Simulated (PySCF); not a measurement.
# SnI with other numerical set-ups

Aim: see how much the energy and properties of SnI depend on the numerical set-up.

Program: PySCF 2.14.0. Level of theory: method and basis as typed in the scripts. These are calculated values, not measurements.

1 further run of the same task is left out (for a known fault of the program).

### Step 1. The system as given

SnI: 2 atoms, charge 0, spin multiplicity 2.

Bond lengths: Sn1–I2 2.660 Å.

### Step 2. The base run

The input, input.py:

```python
from pyscf import gto, scf, mp

mol = gto.M(
    atom='Sn 0 0 0; I 0 0 2.66',
    basis='def2-svp',
    ecp={'Sn': 'def2-svp', 'I': 'def2-svp'},
    charge=0,
    spin=1,
    verbose=4,
)
mf = scf.UHF(mol)
mf.kernel()
mp.MP2(mf, frozen=8).kernel()
mf.dip_moment()
print('orbital energies (hartree):', [e[max(0, n-3):n+3].round(4) for e, n in zip(mf.mo_energy, mol.nelec)])
```

On the command line:

```bash
$ OMP_NUM_THREADS=1 python input.py
```

Its log is not repeated here.

It gives: E(SCF) = -510.049631 Eh, 13 cycles, E(MP2) − E(SCF) = -0.18662 Eh, ⟨S²⟩ = 0.762, μ = 2.48 D (of the SCF density).

The bond length is a typed value, not an optimised one.

### Step 3. Density fitting auto

Run 1 changes density fitting: none → auto.

Changes to input.py since step 2:

```diff
@@ -11,2 +11,3 @@
 mf = scf.UHF(mol)
+mf = mf.density_fit()
 mf.kernel()
```

On the command line:

```bash
$ OMP_NUM_THREADS=1 python input.py
```

The log of the run:

```text
PySCF version 2.14.0

[INPUT] verbose = 4
[INPUT] num. atoms = 2
[INPUT] num. electrons = 47
[INPUT] charge = 0
[INPUT] spin (= nelec alpha-beta = 2S) = 1
[INPUT] symmetry False subgroup None
[INPUT] Mole.unit = angstrom
[INPUT] Symbol           X                Y                Z      unit          X                Y                Z       unit  Magmom
[INPUT]  1 Sn     0.000000000000   0.000000000000   0.000000000000 AA    0.000000000000   0.000000000000   0.000000000000 Bohr   0.0
[INPUT]  2 I      0.000000000000   0.000000000000   2.660000000000 AA    0.000000000000   0.000000000000   5.026671491343 Bohr   0.0

nuclear repulsion = 109.416340603759
number of shells = 20
number of NR pGTOs = 122
number of NR cGTOs = 52
basis = def2-svp
ecp = {'Sn': 'def2-svp', 'I': 'def2-svp'}

******** <class 'pyscf.df.df_jk.DFUHF'> ********
method = DFUHF
initial guess = minao
damping factor = 0
level_shift factor = 0
DIIS = <class 'pyscf.scf.diis.CDIIS'>
diis_start_cycle = 1
diis_space = 8
diis_damp = 0
SCF conv_tol = 1e-09
SCF conv_tol_grad = None
SCF max_cycles = 50
direct_scf = False
number electrons alpha = 24  beta = 23
Set gradient conv threshold to 3.16228e-05
******** <class 'pyscf.df.df.DF'> ********
auxbasis = def2-svp-jkfit
init E= -454.426362652553

[... the frontier-level lines of each cycle are left out ...]

cycle= 1 E= -508.763961840814  delta_E= -54.3  |g|= 1.75  |ddm|=  6.8
cycle= 2 E= -509.728425713779  delta_E= -0.964  |g|= 0.802  |ddm|= 4.12
cycle= 3 E= -510.033420189832  delta_E= -0.305  |g|= 0.141  |ddm|= 1.21
cycle= 4 E= -510.048034915653  delta_E= -0.0146  |g|= 0.0349  |ddm|= 0.298
cycle= 5 E= -510.049330463284  delta_E= -0.0013  |g|= 0.0097  |ddm|= 0.0725
cycle= 6 E= -510.049541470512  delta_E= -0.000211  |g|= 0.00294  |ddm|= 0.0338
cycle= 7 E= -510.049568097169  delta_E= -2.66e-05  |g|= 0.00116  |ddm|= 0.0124
cycle= 8 E= -510.049572696581  delta_E= -4.6e-06  |g|= 0.000375  |ddm|= 0.00553
cycle= 9 E= -510.049573162868  delta_E= -4.66e-07  |g|= 0.000138  |ddm|= 0.00172
cycle= 10 E= -510.049573244304  delta_E= -8.14e-08  |g|= 7.17e-05  |ddm|= 0.000741
cycle= 11 E= -510.049573273319  delta_E= -2.9e-08  |g|= 2.73e-05  |ddm|= 0.000568
cycle= 12 E= -510.049573277358  delta_E= -4.04e-09  |g|= 9.66e-06  |ddm|= 0.000233
cycle= 13 E= -510.049573277733  delta_E= -3.75e-10  |g|= 3.79e-06  |ddm|= 6.5e-05
Extra cycle  E= -510.049573277768  delta_E= -3.48e-11  |g|= 2.37e-06  |ddm|= 1.04e-05
converged SCF energy = -510.049573277768  <S^2> = 0.76199346  2S+1 = 2.0119577

******** <class 'pyscf.mp.dfump2.DFUMP2'> ********
nocc = (np.int64(16), np.int64(15)), nmo = (44, 44)
frozen orbitals 8
E(DFUMP2) = -510.236201179334  E_corr = -0.186627901565894
E(SCS-DFUMP2) = -510.225411371666  E_corr = -0.175838093898364
E_corr(same-spin) = -0.0555177553623563
E_corr(oppo-spin) = -0.131110146203538
Dipole moment(X, Y, Z, Debye): -0.00000, -0.00000, -2.48164
orbital energies (hartree): [array([-0.3732, -0.3726, -0.2627, -0.017 ,  0.0719,  0.2424]), array([-0.3732, -0.3667, -0.3575, -0.0029,  0.0359,  0.0854])]
```

Run time: 1.4 s. Hardware: 1 thread of Arm Neoverse V1, shared host.

This run: E(SCF) = -510.049573 Eh (+0.0016 eV from the base), 13 cycles, E(MP2) − E(SCF) = -0.18663 Eh, ⟨S²⟩ = 0.762, μ = 2.48 D (of the SCF density).

### Step 4. Sbkjc

Run 2 changes basis set: def2-svp → sbkjc; frozen orbitals: 8 → none. The core potential changes with it: totals don't compare.

The input, input.py:

```python
from pyscf import gto, scf, mp

mol = gto.M(
    atom='Sn 0 0 0; I 0 0 2.66',
    basis='sbkjc',
    ecp={'Sn': 'sbkjc', 'I': 'sbkjc'},
    charge=0,
    spin=1,
    verbose=4,
)
mf = scf.UHF(mol)
mf.kernel()
mp.MP2(mf).kernel()
mf.dip_moment()
print('orbital energies (hartree):', [e[max(0, n-3):n+3].round(4) for e, n in zip(mf.mo_energy, mol.nelec)])
```

On the command line:

```bash
$ OMP_NUM_THREADS=1 python input.py
```

The log of the run:

```text
[... 4 set-up lines left out, the same as in an earlier log ...]
[INPUT] num. electrons = 11
[... 8 set-up lines left out, the same as in an earlier log ...]
nuclear repulsion = 5.57028643073684
number of shells = 8
number of NR pGTOs = 40
number of NR cGTOs = 16
basis = sbkjc
ecp = {'Sn': 'sbkjc', 'I': 'sbkjc'}
[... 1 set-up line left out, the same as in an earlier log ...]
******** <class 'pyscf.scf.uhf.UHF'> ********
method = UHF
[... 10 set-up lines left out, the same as in an earlier log ...]
direct_scf = True
direct_scf_tol = 1e-13
number electrons alpha = 6  beta = 5
[... 1 set-up line left out, the same as in an earlier log ...]
init E= -13.9856061633005

[... the frontier-level lines of each cycle are left out ...]

cycle= 1 E= -14.5098796072191  delta_E= -0.524  |g|= 0.0961  |ddm|= 1.68
cycle= 2 E= -14.5265681073465  delta_E= -0.0167  |g|= 0.0296  |ddm|= 0.367
cycle= 3 E= -14.5282355474077  delta_E= -0.00167  |g|= 0.0114  |ddm|= 0.0962
cycle= 4 E= -14.5286650027935  delta_E= -0.000429  |g|= 0.00299  |ddm|= 0.0719
cycle= 5 E= -14.5286970551459  delta_E= -3.21e-05  |g|= 0.000763  |ddm|= 0.0205
cycle= 6 E= -14.5286991361892  delta_E= -2.08e-06  |g|= 0.000302  |ddm|= 0.00327
cycle= 7 E= -14.5286995858721  delta_E= -4.5e-07  |g|= 8.43e-05  |ddm|= 0.00184
cycle= 8 E= -14.5286996273959  delta_E= -4.15e-08  |g|= 3.34e-05  |ddm|= 0.000621
cycle= 9 E= -14.5286996344484  delta_E= -7.05e-09  |g|= 1.08e-05  |ddm|= 0.000335
cycle= 10 E= -14.5286996350951  delta_E= -6.47e-10  |g|= 4.57e-06  |ddm|= 9.05e-05
Extra cycle  E= -14.5286996351686  delta_E= -7.36e-11  |g|= 2.99e-06  |ddm|= 1.56e-05
converged SCF energy = -14.5286996351686  <S^2> = 0.75317223  2S+1 = 2.0031697

******** <class 'pyscf.mp.ump2.UMP2'> ********
nocc = (np.int64(6), np.int64(5)), nmo = (16, 16)
E(UMP2) = -14.5647925672436  E_corr = -0.0360929320749011
E(SCS-UMP2) = -14.5664580216498  E_corr = -0.0377583864811301
E_corr(same-spin) = -0.00640746001009752
E_corr(oppo-spin) = -0.0296854720648036
Dipole moment(X, Y, Z, Debye):  0.00000, -0.00000, -3.27382
orbital energies (hartree): [array([-0.3746, -0.3728, -0.2704, -0.0336,  0.047 ,  0.1948]), array([-0.3756, -0.3696, -0.3575, -0.0153,  0.0164,  0.0603])]
```

It took 0.83 s on 1 thread of Arm Neoverse V1, shared host.

This run: E(SCF) = -14.528700 Eh, 10 cycles, E(MP2) − E(SCF) = -0.03609 Eh, ⟨S²⟩ = 0.753, μ = 3.27 D (of the SCF density).

### Step 5. Cartesian functions on

Run 3 changes Cartesian functions: off → on.

Changes to input.py since step 2:

```diff
@@ -8,2 +8,3 @@
     spin=1,
+    cart=True,
     verbose=4,
```

On the command line:

```bash
$ OMP_NUM_THREADS=1 python input.py
```

The log of the run:

```text
[... 9 set-up lines left out, the same as in an earlier log ...]
[INPUT] Cartesian GTO integrals (6d 10f)
[... 6 set-up lines left out, the same as in an earlier log ...]
number of NR pGTOs = 134
number of NR cGTOs = 56
[... 19 set-up lines left out, the same as in an earlier log ...]
init E= -452.027871313088

[... the frontier-level lines of each cycle are left out ...]

cycle= 1 E= -508.664737557692  delta_E= -56.6  |g|= 1.98  |ddm|= 11.9
cycle= 2 E= -509.718407411656  delta_E= -1.05  |g|= 0.863  |ddm|= 3.85
cycle= 3 E= -510.034173343533  delta_E= -0.316  |g|= 0.145  |ddm|= 1.22
cycle= 4 E= -510.04856927672  delta_E= -0.0144  |g|= 0.0382  |ddm|= 0.295
cycle= 5 E= -510.049862744311  delta_E= -0.00129  |g|= 0.00997  |ddm|= 0.073
cycle= 6 E= -510.050077971902  delta_E= -0.000215  |g|= 0.00289  |ddm|= 0.0347
cycle= 7 E= -510.050103024508  delta_E= -2.51e-05  |g|= 0.00119  |ddm|= 0.0118
cycle= 8 E= -510.050107772649  delta_E= -4.75e-06  |g|= 0.000393  |ddm|= 0.0057
cycle= 9 E= -510.050108268649  delta_E= -4.96e-07  |g|= 0.000144  |ddm|= 0.00183
cycle= 10 E= -510.050108354933  delta_E= -8.63e-08  |g|= 7.46e-05  |ddm|= 0.000795
cycle= 11 E= -510.05010838607  delta_E= -3.11e-08  |g|= 2.92e-05  |ddm|= 0.000604
cycle= 12 E= -510.050108390851  delta_E= -4.78e-09  |g|= 9.58e-06  |ddm|= 0.000274
cycle= 13 E= -510.050108391208  delta_E= -3.57e-10  |g|= 3.86e-06  |ddm|= 6.58e-05
Extra cycle  E= -510.050108391242  delta_E= -3.41e-11  |g|= 2.34e-06  |ddm|= 1.05e-05
converged SCF energy = -510.050108391242  <S^2> = 0.76204863  2S+1 = 2.0120126

******** <class 'pyscf.mp.ump2.UMP2'> ********
nocc = (np.int64(16), np.int64(15)), nmo = (48, 48)
frozen orbitals 8
E(UMP2) = -510.244215463175  E_corr = -0.194107071933363
E(SCS-UMP2) = -510.2323327743  E_corr = -0.182224383058537
E_corr(same-spin) = -0.0585047345324985
E_corr(oppo-spin) = -0.135602337400865
Dipole moment(X, Y, Z, Debye):  0.00000, -0.00000, -2.46105
orbital energies (hartree): [array([-0.3732, -0.3727, -0.2629, -0.017 ,  0.0712,  0.1829]), array([-0.3734, -0.3669, -0.3576, -0.0029,  0.036 ,  0.0846])]
```

Wall time 1.5 s (1 thread of Arm Neoverse V1, shared host).

This run: E(SCF) = -510.050108 Eh (-0.0130 eV from the base), 13 cycles, E(MP2) − E(SCF) = -0.19411 Eh, ⟨S²⟩ = 0.762, μ = 2.46 D (of the SCF density).

### Step 6. Sto-3g (core potential off)

Run 4 changes basis set: def2-svp → sto-3g; core potential: on → off; frozen orbitals: 8 → 36. The core potential changes with it: totals don't compare.

The input, input.py:

```python
from pyscf import gto, scf, mp

mol = gto.M(
    atom='Sn 0 0 0; I 0 0 2.66',
    basis='sto-3g',
    charge=0,
    spin=1,
    verbose=4,
)
mf = scf.UHF(mol)
mf.kernel()
mp.MP2(mf, frozen=36).kernel()
mf.dip_moment()
print('orbital energies (hartree):', [e[max(0, n-3):n+3].round(4) for e, n in zip(mf.mo_energy, mol.nelec)])
```

On the command line:

```bash
$ OMP_NUM_THREADS=1 python input.py
```

The log of the run:

```text
[... 4 set-up lines left out, the same as in an earlier log ...]
[INPUT] num. electrons = 103
[... 8 set-up lines left out, the same as in an earlier log ...]
nuclear repulsion = 527.187822909023
number of shells = 22
number of NR pGTOs = 162
number of NR cGTOs = 54
basis = sto-3g
ecp = {}
[... 15 set-up lines left out, the same as in an earlier log ...]
number electrons alpha = 52  beta = 51
[... 1 set-up line left out, the same as in an earlier log ...]
init E= -12774.7144204663

[... the frontier-level lines of each cycle are left out ...]

cycle= 1 E= -12813.9780167452  delta_E= -39.3  |g|= 0.17  |ddm|= 1.57
cycle= 2 E= -12814.0010165026  delta_E= -0.023  |g|= 0.0226  |ddm|= 0.429
cycle= 3 E= -12814.0018599838  delta_E= -0.000843  |g|= 0.00623  |ddm|= 0.0745
cycle= 4 E= -12814.0019696277  delta_E= -0.00011  |g|= 0.00208  |ddm|= 0.0292
cycle= 5 E= -12814.0019837536  delta_E= -1.41e-05  |g|= 0.000349  |ddm|= 0.013
cycle= 6 E= -12814.0019840986  delta_E= -3.45e-07  |g|= 8.31e-05  |ddm|= 0.00204
cycle= 7 E= -12814.0019841261  delta_E= -2.75e-08  |g|= 2.97e-05  |ddm|= 0.000597
cycle= 8 E= -12814.0019841302  delta_E= -4.06e-09  |g|= 9.55e-06  |ddm|= 0.000266
cycle= 9 E= -12814.0019841306  delta_E= -4.07e-10  |g|= 2e-06  |ddm|= 9.26e-05
Extra cycle  E= -12814.0019841306  delta_E= -1.27e-11  |g|= 1.11e-06  |ddm|= 7.5e-06
converged SCF energy = -12814.0019841306  <S^2> = 0.75389537  2S+1 = 2.0038916

******** <class 'pyscf.mp.ump2.UMP2'> ********
nocc = (np.int64(16), np.int64(15)), nmo = (18, 18)
frozen orbitals 36
E(UMP2) = -12814.0200228226  E_corr = -0.0180386920547806
E(SCS-UMP2) = -12814.0220987488  E_corr = -0.0201146181817933
E_corr(same-spin) = -0.00176747571224247
E_corr(oppo-spin) = -0.0162712163425381
Dipole moment(X, Y, Z, Debye):  0.00000,  0.00000, -2.83532
orbital energies (hartree): [array([-0.2651, -0.246 , -0.1514,  0.136 ,  0.2938]), array([-0.2659, -0.2605, -0.2161,  0.1631,  0.21  ,  0.3203])]
```

Run time: 1.3 s. Hardware: 1 thread of Arm Neoverse V1, shared host.

Result: E(SCF) = -12814.001984 Eh, 9 cycles, E(MP2) − E(SCF) = -0.01804 Eh, ⟨S²⟩ = 0.754, μ = 2.84 D (of the SCF density).

No relativity is included for the heavy element.

### Step 7. Comparison

```tsv
run	E(SCF) (hartree)	from base (eV)	cycles	gap, α spin (eV)	SCF dipole (D)	functions	after the SCF
base	-510.049631	0	13	6.69	2.48	52	MP2 correlation -5.078 eV, core frozen
density fitting auto	-510.049573	+0.0016	13	6.69	2.48	52	MP2 correlation -5.078 eV, core frozen
sbkjc	-14.528700	not comparable	10	6.44	3.27	16	MP2 correlation -0.982 eV
Cartesian functions on	-510.050108	-0.0130	13	6.69	2.46	56	MP2 correlation -5.282 eV, core frozen
sto-3g (core potential off)	-12814.001984	not comparable	9	7.82	2.84	54	MP2 correlation -0.491 eV, core frozen
```

Wall time on 1 thread of Arm Neoverse V1, shared host, start-up included: base 1.4 s; density fitting auto 1.4 s; sbkjc 0.83 s; Cartesian functions on 1.5 s; sto-3g (core potential off) 1.3 s.

What this shows: Of the runs whose energies can be compared, “Cartesian functions on” moves the SCF energy most (-0.013 eV).
